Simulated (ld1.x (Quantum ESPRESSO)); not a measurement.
**A TM potential for Se, from input to tests**

Aim: build the potential from the settings below, then test how well it stands in for the atom: other configurations, scattering, ghost states and the plane-wave cutoff that it needs.

Method: ld1.x (Quantum ESPRESSO) 7.5, PBE, scalar-relativistic.

## 1. The design

The settings as typed:

* element: selenium (Se, Z = 34)
* type: norm-conserving Troullier–Martins (Kleinman–Bylander form)
* frozen core: [Ar]
* valence charge: 16
* reference configuration: 3d10 4s2 4p4
* partial waves: 4p (bound): rc 1.75 bohr; 3d (bound): rc 1.20 bohr; 4s (bound): rc 1.55 bohr
* local potential: the s channel
* core correction: not asked for

## 2. Generation

File Se.in:

```
 &input
   title='Se', zed=34., rel=1, dft='PBE', iswitch=3,
   config='[Ar] 3d10 4s2 4p4',
   nld=3, rlderiv=1.90, eminld=-6.0, emaxld=5.0, deld=0.02
 /
 &inputp
   pseudotype=2, tm=.true., lloc=0,
   nlcc=.false.,
   file_pseudopw='Se.UPF', file_wfcaegen='ae.wfc', file_wfcncgen='nc.wfc', file_beta='beta', file_chi='chi'
 /
3
4P  2  1   4.00   0.00  1.75  1.75  0.0
3D  3  2  10.00   0.00  1.20  1.20  0.0
4S  1  0   2.00   0.00  1.55  1.55  0.0
 &test
   configts(1)='3d10 4s2 4p4'
 /
```

On the command line:

```sh
$ ld1.x < Se.in > Se.out
```

The output, Se.out (without the banner and most projector matrices):

```text
     Program LD1 v.7.5
     --------------------------- All-electron run ----------------------------

     Se
     scalar relativistic calculation

     atomic number is 34.00
     dft =PBE   lsd =0 sic =0 latt =0  beta=0.20 tr2=1.0E-14
     Exchange-correlation= PBE
                           (   1   4   3   4   0   0   0)
     mesh =1211 r(mesh) =  99.34906 a.u. xmin = -7.00 dx = 0.01250
     1 Ry =  13.60569312 eV, c = 137.03599908

     n l     nl                  e(Ry)          e(Ha)          e(eV)
     1 0     1S 1( 2.00)      -919.1109      -459.5554    -12505.1404
     2 0     2S 1( 2.00)      -118.1270       -59.0635     -1607.1992
     2 1     2P 1( 6.00)      -103.8987       -51.9494     -1413.6139
     3 0     3S 1( 2.00)       -15.6929        -7.8465      -213.5132
     3 1     3P 1( 6.00)       -11.2438        -5.6219      -152.9802
     3 2     3D 1(10.00)        -3.9046        -1.9523       -53.1252
     4 0     4S 1( 2.00)        -1.2706        -0.6353       -17.2871
     4 1     4P 1( 4.00)        -0.4786        -0.2393        -6.5114

     final scf error:  7.1E-15 reached in  37 iterations

     Etot =   -4859.930912 Ry,   -2429.965456 Ha,  -66122.728588 eV

     Ekin =    4959.210068 Ry,    2479.605034 Ha,   67473.490323 eV
     Encl =  -11716.142983 Ry,   -5858.071491 Ha, -159406.246009 eV
     Eh   =    2072.608841 Ry,    1036.304420 Ha,   28199.279851 eV
     Exc  =    -175.606838 Ry,     -87.803419 Ha,   -2389.252753 eV

     normalization and overlap integrals

     s(1S/1S) =  1.000000  <r> =   0.0441  <r2> =    0.0026  r(max) =   0.0287
     s(2S/2S) =  1.000000  <r> =   0.1959  <r2> =    0.0453  r(max) =   0.1651
     s(2P/2P) =  1.000000  <r> =   0.1711  <r2> =    0.0359  r(max) =   0.1318
     s(3S/3S) =  1.000000  <r> =   0.5740  <r2> =    0.3794  r(max) =   0.5021
     s(3P/3P) =  1.000000  <r> =   0.5896  <r2> =    0.4078  r(max) =   0.5021
     s(3D/3D) =  1.000000  <r> =   0.6306  <r2> =    0.4978  r(max) =   0.4544
     s(4S/4S) =  1.000000  <r> =   1.7954  <r2> =    3.7077  r(max) =   1.5085
     s(4P/4P) =  1.000000  <r> =   2.3024  <r2> =    6.2781  r(max) =   1.8196

     ------------------------ End of All-electron run ------------------------

     --------------------- Generating NC pseudopotential ---------------------

      Generating local pot.: lloc=0, matching radius rcloc =   1.5500

      Wfc   4P  rcut= 1.731  Using Troullier-Martins method

      Wfc   3D  rcut= 1.190  Using Troullier-Martins method

     ------------------- End of pseudopotential generation -------------------

     [... the all-electron block is printed once more ...]


     Computing logarithmic derivative in   1.90106
     Computing logarithmic derivative in   1.90106
     Computing the partial wave expansion
       no projector for channel:   0
     R is outside the sphere for l=    1 j= 0.00
     R is outside the sphere for l=    2 j= 0.00

     ---------------------- Testing the pseudopotential ----------------------

     Se
     scalar relativistic calculation

     atomic number is 34.00   valence charge is 16.00
     dft =PBE   lsd =0 sic =0 latt =0  beta=0.20 tr2=1.0E-14
     mesh =1211 r(mesh) =  99.34906 xmin = -7.00 dx = 0.01250

     n l     nl             e AE (Ry)        e PS (Ry)    De AE-PS (Ry)
     3 2     3D   1(10.00)       -3.90463       -3.90464        0.00001
     1 0     4S   1( 2.00)       -1.27058       -1.27059        0.00001
     2 1     4P   1( 4.00)       -0.47858       -0.47858        0.00000

     eps = 9.3E-15  iter = 20

     Etot =   -4859.930912 Ry,   -2429.965456 Ha,  -66122.728588 eV
     Etotps =  -251.432231 Ry,    -125.716115 Ha,   -3420.909776 eV

     Ekin =     279.850715 Ry,     139.925357 Ha,    3807.562943 eV
     Encl =    -376.974407 Ry,    -188.487204 Ha,   -5128.998101 eV
     Ehrt =     216.092689 Ry,     108.046344 Ha,    2940.090807 eV
     Ecxc =     -27.372385 Ry,     -13.686192 Ha,    -372.420265 eV
     Epseu=    -343.028842 Ry,    -171.514421 Ha,   -4667.145160 eV

     ---------------------- End of pseudopotential test ----------------------
```

Wall time 3.5 s (1 thread of AMD EPYC 9R14, shared host). (Generation and the later configuration tests together.)

Partial waves on a coarse radial grid (AE all-electron, PS pseudo):

| r (bohr) | 4s AE | 4s PS | 4p AE | 4p PS |
| --- | --- | --- | --- | --- |
| 0.088 | 0.1632 | 0.0226 | 0.1854 | 0.0031 |
| 0.175 | 0.1878 | 0.0462 | 0.0826 | 0.0125 |
| 0.262 | -0.1073 | 0.0726 | -0.1303 | 0.0280 |
| 0.350 | -0.3391 | 0.1036 | -0.2735 | 0.0501 |
| 0.438 | -0.4026 | 0.1407 | -0.3102 | 0.0786 |
| 0.525 | -0.3313 | 0.1850 | -0.2652 | 0.1132 |
| 0.612 | -0.1830 | 0.2383 | -0.1718 | 0.1541 |
| 0.700 | -0.0013 | 0.3023 | -0.0541 | 0.2016 |
| 0.788 | 0.1817 | 0.3761 | 0.0694 | 0.2546 |
| 0.875 | 0.3467 | 0.4567 | 0.1869 | 0.3114 |
| 0.962 | 0.4880 | 0.5408 | 0.2941 | 0.3711 |
| 1.050 | 0.6038 | 0.6237 | 0.3893 | 0.4322 |
| 1.138 | 0.6929 | 0.6979 | 0.4705 | 0.4916 |
| 1.225 | 0.7572 | 0.7574 | 0.5371 | 0.5461 |
| 1.312 | 0.8004 | 0.8001 | 0.5911 | 0.5942 |
| 1.400 | 0.8259 | 0.8258 | 0.6340 | 0.6347 |
| 1.487 | 0.8358 | 0.8358 | 0.6657 | 0.6658 |
| 1.575 | 0.8333 | 0.8333 | 0.6883 | 0.6883 |
| 1.662 | 0.8207 | 0.8207 | 0.7025 | 0.7025 |
| 1.750 | 0.8000 | 0.8000 | 0.7097 | 0.7097 |
| 1.838 | 0.7732 | 0.7732 | 0.7107 | 0.7107 |
| 1.925 | 0.7424 | 0.7424 | 0.7067 | 0.7067 |
| 2.012 | 0.7085 | 0.7085 | 0.6984 | 0.6984 |
| 2.100 | 0.6723 | 0.6723 | 0.6865 | 0.6865 |
| 2.188 | 0.6351 | 0.6351 | 0.6718 | 0.6718 |
| 2.275 | 0.5980 | 0.5980 | 0.6550 | 0.6550 |

## 3. Transferability test

File Se.test.in:

```
 &input
   title='Se', zed=34., rel=1, dft='PBE', iswitch=2,
   config='[Ar] 3d10 4s2 4p4'
 /
 &test
   file_pseudo='Se.UPF', nconf=8,
   configts(1)='3d10 4s2 4p4',
   configts(2)='3d10 4s2 4p3',
   configts(3)='3d10 4s2 4p2',
   configts(4)='3d10 4s2 4p1',
   configts(5)='3d9 4s2 4p5',
   configts(6)='3d10 4s1 4p4',
   configts(7)='3d10 4s2 4p4.3',
   configts(8)='3d10 4s2 4p3.5'
 /
```

On the command line:

```sh
$ ld1.x < Se.test.in > Se.test.out
```

Se.test.out, the pseudopotential blocks, each with the warnings that came before it:

```text
     ---------------------- Testing the pseudopotential ----------------------

     Se
     scalar relativistic calculation

     atomic number is 34.00   valence charge is 16.00
     dft =PBE   lsd =0 sic =0 latt =0  beta=0.20 tr2=1.0E-14
     mesh =1211 r(mesh) =  99.34906 xmin = -7.00 dx = 0.01250

     n l     nl             e AE (Ry)        e PS (Ry)    De AE-PS (Ry)
     3 2     3D   1(10.00)       -3.90463       -3.90464        0.00001
     1 0     4S   1( 2.00)       -1.27058       -1.27059        0.00001
     2 1     4P   1( 4.00)       -0.47858       -0.47858        0.00000

     eps = 7.9E-15  iter = 21

     Etot =   -4859.930912 Ry,   -2429.965456 Ha,  -66122.728588 eV
     Etotps =  -251.432231 Ry,    -125.716115 Ha,   -3420.909775 eV

     Ekin =     279.850715 Ry,     139.925357 Ha,    3807.562943 eV
     Encl =    -376.974407 Ry,    -188.487204 Ha,   -5128.998101 eV
     Ehrt =     216.092689 Ry,     108.046344 Ha,    2940.090807 eV
     Ecxc =     -27.372385 Ry,     -13.686192 Ha,    -372.420265 eV
     Epseu=    -343.028842 Ry,    -171.514421 Ha,   -4667.145160 eV

     ---------------------- End of pseudopotential test ----------------------

     ---------------------- Testing the pseudopotential ----------------------

     Se
     [...]
     n l     nl             e AE (Ry)        e PS (Ry)    De AE-PS (Ry)
     3 2     3D   1(10.00)       -4.67522       -4.67104       -0.00417
     1 0     4S   1( 2.00)       -1.97407       -1.97403       -0.00004
     2 1     4P   1( 3.00)       -1.13236       -1.13238        0.00002

     eps = 7.1E-15  iter = 18

     Etot =   -4859.133820 Ry,   -2429.566910 Ha,  -66111.883602 eV
     Etotps =  -250.634995 Ry,    -125.317497 Ha,   -3410.062828 eV
     dEtot_ae =       0.797092 Ry
     dEtot_ps =       0.797236 Ry,   Delta E=      -0.000144 Ry

     [...]
     ---------------------- End of pseudopotential test ----------------------

     Warning: n=3, l=2 expected 0 nodes, found 1
     ---------------------- Testing the pseudopotential ----------------------

     Se
     [...]
     n l     nl             e AE (Ry)        e PS (Ry)    De AE-PS (Ry)
     3 2     3D   1(10.00)       -5.57233       -5.56051       -0.01182  !
     1 0     4S   1( 2.00)       -2.76610       -2.76568       -0.00042
     2 1     4P   1( 2.00)       -1.87154       -1.87126       -0.00028

     eps = 5.2E-15  iter = 13

     Etot =   -4857.638255 Ry,   -2428.819128 Ha,  -66091.535400 eV
     Etotps =  -249.139274 Ry,    -124.569637 Ha,   -3389.712507 eV
     dEtot_ae =       2.292657 Ry
     dEtot_ps =       2.292957 Ry,   Delta E=      -0.000300 Ry

     [...]
     ---------------------- End of pseudopotential test ----------------------

     ---------------------- Testing the pseudopotential ----------------------

     Se
     [...]
     n l     nl             e AE (Ry)        e PS (Ry)    De AE-PS (Ry)
     3 2     3D   1(10.00)       -6.57383       -6.54986       -0.02397  !
     1 0     4S   1( 2.00)       -3.62504       -3.62318       -0.00186
     2 1     4P   1( 1.00)       -2.67637       -2.67459       -0.00179

     eps = 8.3E-15  iter = 20

     Etot =   -4855.369484 Ry,   -2427.684742 Ha,  -66060.667193 eV
     Etotps =  -246.871025 Ry,    -123.435513 Ha,   -3358.851408 eV
     dEtot_ae =       4.561428 Ry
     dEtot_ps =       4.561206 Ry,   Delta E=       0.000223 Ry

     [...]
     ---------------------- End of pseudopotential test ----------------------

     ---------------------- Testing the pseudopotential ----------------------

     Se
     [...]
     n l     nl             e AE (Ry)        e PS (Ry)    De AE-PS (Ry)
     3 2     3D   1( 9.00)       -4.75108       -4.86183        0.11075  !
     1 0     4S   1( 2.00)       -1.43513       -1.43943        0.00430
     2 1     4P   1( 5.00)       -0.57288       -0.56957       -0.00331

     eps = 3.6E-15  iter = 28

     Etot =   -4856.133039 Ry,   -2428.066519 Ha,  -66071.055886 eV
     Etotps =  -247.575766 Ry,    -123.787883 Ha,   -3368.439901 eV
     dEtot_ae =       3.797874 Ry
     dEtot_ps =       3.856465 Ry,   Delta E=      -0.058591 Ry

     [...]
     ---------------------- End of pseudopotential test ----------------------

     ---------------------- Testing the pseudopotential ----------------------

     Se
     [...]
     n l     nl             e AE (Ry)        e PS (Ry)    De AE-PS (Ry)
     3 2     3D   1(10.00)       -4.79328       -4.79494        0.00167
     1 0     4S   1( 1.00)       -2.03685       -2.03702        0.00017
     2 1     4P   1( 4.00)       -1.18268       -1.18267       -0.00001

     eps = 6.5E-15  iter = 21

     Etot =   -4858.285861 Ry,   -2429.142930 Ha,  -66100.346523 eV
     Etotps =  -249.786936 Ry,    -124.893468 Ha,   -3398.524396 eV
     dEtot_ae =       1.645051 Ry
     dEtot_ps =       1.645295 Ry,   Delta E=      -0.000244 Ry

     [...]
     ---------------------- End of pseudopotential test ----------------------

     ---------------------- Testing the pseudopotential ----------------------

     Se
     [...]
     n l     nl             e AE (Ry)        e PS (Ry)    De AE-PS (Ry)
     3 2     3D   1(10.00)       -3.70386       -3.70456        0.00070
     1 0     4S   1( 2.00)       -1.08231       -1.08232        0.00001
     2 1     4P   1( 4.30)       -0.30396       -0.30395       -0.00001

     eps = 1.8E-15  iter = 22

     Etot =   -4860.047981 Ry,   -2430.023990 Ha,  -66124.321392 eV
     Etotps =  -251.549317 Ry,    -125.774659 Ha,   -3422.502819 eV
     dEtot_ae =      -0.117069 Ry
     dEtot_ps =      -0.117087 Ry,   Delta E=       0.000018 Ry

     [...]
     ---------------------- End of pseudopotential test ----------------------

     ---------------------- Testing the pseudopotential ----------------------

     Se
     [...]
     n l     nl             e AE (Ry)        e PS (Ry)    De AE-PS (Ry)
     3 2     3D   1(10.00)       -4.27213       -4.27043       -0.00169
     1 0     4S   1( 2.00)       -1.60936       -1.60936       -0.00000
     2 1     4P   1( 3.50)       -0.79310       -0.79313        0.00002

     eps = 6.2E-15  iter = 19

     Etot =   -4859.614169 Ry,   -2429.807084 Ha,  -66118.419074 eV
     Etotps =  -251.115431 Ry,    -125.557715 Ha,   -3416.599487 eV
     dEtot_ae =       0.316743 Ry
     dEtot_ps =       0.316800 Ry,   Delta E=      -0.000057 Ry

     [...]
     ---------------------- End of pseudopotential test ----------------------
```

Energies count from the reference configuration 3d10 4s2 4p4; the error is all-electron less pseudo. A star marks tests that logged a warning.

```csv
valence configuration,charge,ΔE all-electron (eV),error AE − PS (meV)
3d10 4s2 4p3,+1,10.845,-2.0
3d10 4s2 4p2 *,+2,31.193,-4.1
3d10 4s2 4p1,+3,62.061,+3.0
3d9 4s2 4p5,0,51.673,-797
3d10 4s1 4p4,+1,22.382,-3.3
3d10 4s2 4p4.3,-0.3,-1.593,+0.2
3d10 4s2 4p3.5,+0.5,4.310,-0.8
```

## 4. Logarithmic derivatives

Taken from the files of the generation run. The phase is arctan(r·u′/u) with u = r·R, unwrapped, with energies in Ry. A pole is an energy at which the radial function vanishes at the test radius. The pseudo phase is shifted by a multiple of π to meet the all-electron one at the reference energy. Levels narrower than the energy grid can be missing from the poles. The last column is the largest difference on the grid between −1 and +1 Ry.

```tsv
channel	radius (bohr)	reference (Ry)	poles AE	poles PS	window around the reference with phases within 0.05 rad (Ry)	largest difference near zero (rad)
s	1.90	-1.27	1.47	1.39	below 4.6	0.004
p	1.90	-0.48	3.18	3.28	the whole range	0.002
d	1.90	-3.90	-3.84	-3.84	below -0.3	0.172
```

Phases (rad) along the scan:

| E (Ry) | d AE | d PS | s AE | s PS |
| --- | --- | --- | --- | --- |
| -6.00 | 1.349 | 1.350 | 1.297 | 1.296 |
| -5.48 | 1.335 | 1.337 | 1.275 | 1.273 |
| -4.96 | 1.315 | 1.317 | 1.246 | 1.245 |
| -4.44 | 1.272 | 1.275 | 1.208 | 1.206 |
| -3.92 | -1.146 | -1.145 | 1.155 | 1.153 |
| -3.40 | -1.785 | -1.781 | 1.074 | 1.071 |
| -2.88 | -1.830 | -1.823 | 0.937 | 0.934 |
| -2.36 | -1.862 | -1.853 | 0.668 | 0.665 |
| -1.84 | -1.896 | -1.882 | 0.090 | 0.088 |
| -1.32 | -1.937 | -1.916 | -0.677 | -0.677 |
| -0.80 | -1.990 | -1.959 | -1.112 | -1.113 |
| -0.28 | -2.066 | -2.014 | -1.318 | -1.319 |
| 0.24 | -2.181 | -2.091 | -1.431 | -1.434 |
| 0.76 | -2.377 | -2.205 | -1.503 | -1.508 |
| 1.28 | -2.739 | -2.385 | -1.555 | -1.561 |
| 1.80 | -3.333 | -2.687 | -1.596 | -1.604 |
| 2.32 | -3.893 | -3.157 | -1.631 | -1.642 |
| 2.84 | -4.218 | -3.668 | -1.662 | -1.677 |
| 3.36 | -4.396 | -4.029 | -1.693 | -1.714 |
| 3.88 | -4.505 | -4.245 | -1.725 | -1.754 |
| 4.40 | -4.577 | -4.378 | -1.759 | -1.803 |
| 4.92 | -4.630 | -4.465 | -1.800 | -1.867 |

## 5. Plane-wave convergence, by spherical Bessel functions

This step uses the generator's waves and projectors in a separate script. Basis: spherical Bessel functions vanishing at 20 bohr, q² up to the cutoff; potential fixed at the reference.

All-electron valence levels (Ry): 4p -0.4786, 3d -3.9046, 4s -1.2706. The lowest levels of each channel (Ry) by cutoff; the last column sums, over occupied levels, occupation times the distance from the level at 400 Ry. A positive value at high cutoff is not a bound level.

| cutoff (Ry) | p #1 | d #1 | s #1 | f #1 | Σ f·Δε (mRy) |
| --- | --- | --- | --- | --- | --- |
| 8 | -0.4537 | 0.0656 | -1.1316 | 0.1158 | 40079.5 |
| 25 | -0.4780 | 0.0653 | -1.2616 | 0.1158 | 39719.9 |
| 50 | -0.4785 | 0.0644 | -1.2701 | 0.1158 | 39691.2 |
| 100 | -0.4786 | -2.7780 | -1.2706 | 0.1158 | 11265.7 |
| 180 | -0.4786 | -3.8978 | -1.2706 | 0.1158 | 68.0 |
| 230 | -0.4786 | -3.9036 | -1.2706 | 0.1158 | 9.9 |
| 400 | -0.4786 | -3.9046 | -1.2706 | 0.1158 | 0.0 |

The sum stays within 10 mRy from 230 Ry and within 1 mRy only somewhere over 300 Ry. The sum leaves out empty levels, which can need more. Ghost test: no level below the all-electron spectrum of its channel (p, d, s, f tested).

## 6. Summary of results

| quantity | value |
| --- | --- |
| cutoffs for 10 and 1 mRy, occupied levels | 230 Ry and over 300 Ry |
| bound ghosts | none found |
| largest test error (AE − PS) | -797 meV, for 3d9 4s2 4p5 |
| largest phase difference near zero energy, channels read | 0.172 rad |

The worst unpolarised test, 3d9 4s2 4p5, is off by 797 meV on 51.7 eV; by total energies transferability rates as poor. That test lies far up in energy; among those under 40 eV, nearer to bonding, the largest error is 4.1 meV. It counts as very hard, with 230 Ry needed at the looser tolerance. The tighter tolerance needs over 300 Ry, and converged work needs a cutoff nearer that. The slowest occupied level is 3d: taken alone it needs 230 Ry to come within 1 mRy, against 50 Ry for 4s. No bound ghost shows below the valence levels. Near zero energy the largest phase difference among the channels read is 0.17 rad, in the d channel. These are tests on the free atom; a crystal test is still owed.
